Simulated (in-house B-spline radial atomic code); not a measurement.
**Mt²¹⁺: excited configurations**

How much energy does it take to promote electrons of Mt²¹⁺ to other shells? Each configuration is solved by itself and compared with the reference.

Method: Dirac-Hartree-Fock, average of configuration, Fermi nucleus, basis-set limit. Code: in-house B-spline radial atomic code version 1.

### 1 The atom as given

| Item | Value |
| --- | --- |
| element | meitnerium (Z = 109) |
| charge | +21 |
| electrons | 88 |
| configuration | [Xe] 4f14 5d10 5f8 6s2 |
| Hamiltonian | Dirac-Coulomb |
| nucleus | Fermi, rms radius 6.020 fm |

The outer shells:

[Xe] 4f14 5d10 5f8 6s2
```
[Xe] core
4f [↑↓][↑↓][↑↓][↑↓][↑↓][↑↓][↑↓]
5d [↑↓][↑↓][↑↓][↑↓][↑↓]
5f [↑↓][↑ ][↑ ][↑ ][↑ ][↑ ][↑ ]
6s [↑↓]
```

The boxes draw the filling by Hund's rule, which heavy ions in jj coupling don't follow; these runs average over all states of the configuration.

The configuration is taken from the isoelectronic series, and need not be the lowest at this charge.

Settings, as recorded:

```ini
Z = 109
electrons = 88.0
configuration = [Xe] 4f14 5d10 5f8 6s2
hamiltonian = dirac
method = hf
spin_polarised = False
nucleus = fermi
rms_radius = 6.019619753085271
mass_number = 277
atomic_mass = 277.153525
speed_of_light = 137.035999084
```

This reference run was done before. Its total energy is -43770.635132 hartree, and its levels are (the highest eight at most):

```
orbital  occupation  energy (eV)  <r> (bohr)
  5s1/2           2     -1177.02      0.4772
  5p1/2           2     -1069.10      0.4865
  5p3/2           4      -885.05      0.5608
  5d3/2           4      -723.42      0.5877
  5d5/2           6      -695.40      0.6095
  6s1/2           2      -525.80      0.8882
  5f5/2     3.42857      -505.24      0.6691
  5f7/2     4.57143      -499.18      0.6799
```

### 2 [Xe] 4f14 5d10 5f6 6s2 6d1 8d1

Changes to the settings of step 1:

```diff
@@ -2,3 +2,3 @@
 electrons = 88.0
-configuration = [Xe] 4f14 5d10 5f8 6s2
+configuration = [Xe] 4f14 5d10 5f6 6s2 6d1 8d1
 hamiltonian = dirac
```

From the run's result record (rounded, not every field):

```text
{
  "status": "converged",
  "scf [iteration, energy, orbital gradient]": [
    [1, -43684.4249031, 3.57],
    [2, -43745.0487256, 0.861],
    [3, -43752.244194, 0.284],
    [4, -43752.8881129, 0.0984],
    [5, -43752.9535645, 0.0295],
    [6, -43752.9638437, 0.0102],
    [7, -43752.9641015, 0.00337],
    [8, -43752.9640932, 0.00492],
    [9, -43752.9640869, 0.0079],
    [10, -43752.9640983, 8.04e-05],
    [11, -43752.9640983, 0.000105],
    [12, -43752.9640983, 8.35e-06],
    [13, -43752.9640983, 6.5e-06],
    [14, -43752.9640983, 4.75e-07]
  ],
  "energy [hartree]": {"total": -43752.9640983, "kinetic": 60621.2298558, "nuclear": -117812.429378, "coulomb": 14054.1521125, "exact_exchange": -615.916689024},
  "breit [hartree]": {"gaunt": 79.5588, "retardation": -8.118817, "frequency_dependence": -2.256064},
  "qed [hartree]": {"self_energy": 74.97585, "uehling": -25.34901, "wichmann_kroll": 1.576018},
  "recoil [hartree]": 0.04351141,
  "total_with_corrections [hartree]": -43632.5338121,
  "orbitals [hartree, bohr; first row names the columns]": [
    ["name", "occ", "eps", "<r>"],
    ["1s1/2", 2.0, -6590.2866, 0.010342],
    ["2s1/2", 2.0, -1344.8518, 0.04244],
    ["2p1/2", 2.0, -1306.2497, 0.033254],
    ["2p3/2", 4.0, -964.4096, 0.046071],
    ["3s1/2", 2.0, -375.35077, 0.11199],
    ["3p1/2", 2.0, -357.16298, 0.10393],
    ["3p3/2", 4.0, -274.40501, 0.12667],
    ["3d3/2", 4.0, -246.56606, 0.10827],
    ["3d5/2", 6.0, -232.02306, 0.11455],
    ["4s1/2", 2.0, -120.87802, 0.24031],
    ["4p1/2", 2.0, -112.11189, 0.23627],
    ["4p3/2", 4.0, -88.484338, 0.27703],
    ["4d3/2", 4.0, -74.927052, 0.26877],
    ["4d5/2", 6.0, -70.972883, 0.2799],
    ["5s1/2", 2.0, -44.509922, 0.47561],
    ["5p1/2", 2.0, -40.525993, 0.48444],
    ["5p3/2", 4.0, -33.68075, 0.55734],
    ["4f5/2", 6.0, -53.172725, 0.2598],
    ["4f7/2", 8.0, -52.035157, 0.26499],
    ["5d3/2", 4.0, -27.681601, 0.58248],
    ["5d5/2", 6.0, -26.630349, 0.60369],
    ["5f5/2", 2.5714, -19.635389, 0.65731],
    ["5f7/2", 3.4286, -19.402853, 0.66745],
    ["6s1/2", 2.0, -20.145116, 0.87562],
    ["6d3/2", 0.4, -13.837538, 1.1102],
    ["6d5/2", 0.6, -13.487124, 1.1399],
    ["8d3/2", 0.4, -6.2987011, 2.6014],
    ["8d5/2", 0.6, -6.2139513, 2.6423]
  ],
  "sum_r [bohr^k]": {"-1": 1081.52, "1": 30.49513, "2": 23.07963},
  "energy_minus_base [hartree]": 17.6710338,
  "energy_minus_base_with_corrections [hartree]": 17.6882655
}
```

Run time: 2.1 s. Hardware: 1 thread, shared host.

energy_minus_base is the energy less that of the reference run.

### 3 [Xe] 4f14 5d9 5f7 6s2 6f1 8p1

Changes to the settings of step 2:

```diff
@@ -2,3 +2,3 @@
 electrons = 88.0
-configuration = [Xe] 4f14 5d10 5f6 6s2 6d1 8d1
+configuration = [Xe] 4f14 5d9 5f7 6s2 6f1 8p1
 hamiltonian = dirac
```

Main fields:

```text
{
  "status": "converged",
  "scf [iteration, energy, orbital gradient]": [
    [1, -43673.3786359, 3.57],
    [2, -43735.1538323, 0.953],
    [3, -43742.6714325, 0.289],
    [4, -43743.3646909, 0.0993],
    [5, -43743.4369963, 0.0316],
    [6, -43743.4465773, 0.00675],
    [7, -43743.4467791, 7.07e-05],
    [8, -43743.4467791, 7e-06],
    [9, -43743.4467791, 2.47e-07]
  ],
  "energy [hartree]": {"total": -43743.4467791, "kinetic": 60611.2740991, "nuclear": -117779.588507, "coulomb": 14039.2389358, "exact_exchange": -614.371307398},
  "breit [hartree]": {"gaunt": 79.52746, "retardation": -8.113819, "frequency_dependence": -2.256102},
  "qed [hartree]": {"self_energy": 74.97735, "uehling": -25.3501, "wichmann_kroll": 1.576088},
  "recoil [hartree]": 0.04350816,
  "total_with_corrections [hartree]": -43623.0423981,
  "orbitals [hartree, bohr; first row names the columns]": [
    ["name", "occ", "eps", "<r>"],
    ["1s1/2", 2.0, -6590.6, 0.010342],
    ["2s1/2", 2.0, -1345.1371, 0.042438],
    ["2p1/2", 2.0, -1306.5464, 0.033253],
    ["2p3/2", 4.0, -964.68615, 0.046069],
    ["3s1/2", 2.0, -375.53497, 0.11198],
    ["3p1/2", 2.0, -357.35614, 0.10392],
    ["3p3/2", 4.0, -274.5833, 0.12666],
    ["3d3/2", 4.0, -246.75676, 0.10826],
    ["3d5/2", 6.0, -232.20801, 0.11455],
    ["4s1/2", 2.0, -121.03152, 0.24031],
    ["4p1/2", 2.0, -112.26372, 0.23627],
    ["4p3/2", 4.0, -88.638172, 0.27701],
    ["4d3/2", 4.0, -75.0721, 0.26906],
    ["4d5/2", 6.0, -71.11735, 0.28023],
    ["5s1/2", 2.0, -44.60614, 0.47526],
    ["5p1/2", 2.0, -40.606129, 0.48405],
    ["5p3/2", 4.0, -33.746586, 0.55691],
    ["4f5/2", 6.0, -53.331143, 0.25972],
    ["4f7/2", 8.0, -52.193393, 0.26491],
    ["5d3/2", 3.6, -27.80733, 0.58152],
    ["5d5/2", 5.4, -26.754967, 0.60256],
    ["5f5/2", 3.0, -19.70344, 0.65538],
    ["5f7/2", 4.0, -19.469224, 0.66544],
    ["6s1/2", 2.0, -20.189348, 0.87353],
    ["6f5/2", 0.42857, -10.929059, 1.2997],
    ["6f7/2", 0.57143, -10.843639, 1.3115],
    ["8p1/2", 0.33333, -7.3154782, 2.2424],
    ["8p3/2", 0.66667, -6.7928842, 2.4158]
  ],
  "sum_r [bohr^k]": {"-1": 1081.219, "1": 30.44449, "2": 22.13763},
  "energy_minus_base [hartree]": 27.188353,
  "energy_minus_base_with_corrections [hartree]": 27.1796795
}
```

Wall time 1.6 s (1 thread, shared host).

### 4 The excitation energies

| net move | configuration | energy above the reference (eV) | with Breit, QED, recoil (eV) | largest <r> (bohr) |
| --- | --- | --- | --- | --- |
| 2×5f → 6d, 8d | [Xe] 4f14 5d10 5f6 6s2 6d1 8d1 | 480.85 | 481.32 | 2.64 |
| 5d, 5f → 6f, 8p | [Xe] 4f14 5d9 5f7 6s2 6f1 8p1 | 739.83 | 739.60 | 2.42 |

What this shows: The lowest of them is 2×5f → 6d, 8d at 480.85 eV and the highest 5d, 5f → 6f, 8p at 739.83 eV. Koopmans' estimate of the ionisation threshold is 499.18 eV; 1 configuration exceeds it by over 2 % and could autoionise. Two partly filled shells share a symmetry and can mix in the average, which may lower the energy, for: 2×5f → 6d, 8d; 5d, 5f → 6f, 8p. These are averages over configurations, without correlation, not spectroscopic levels.
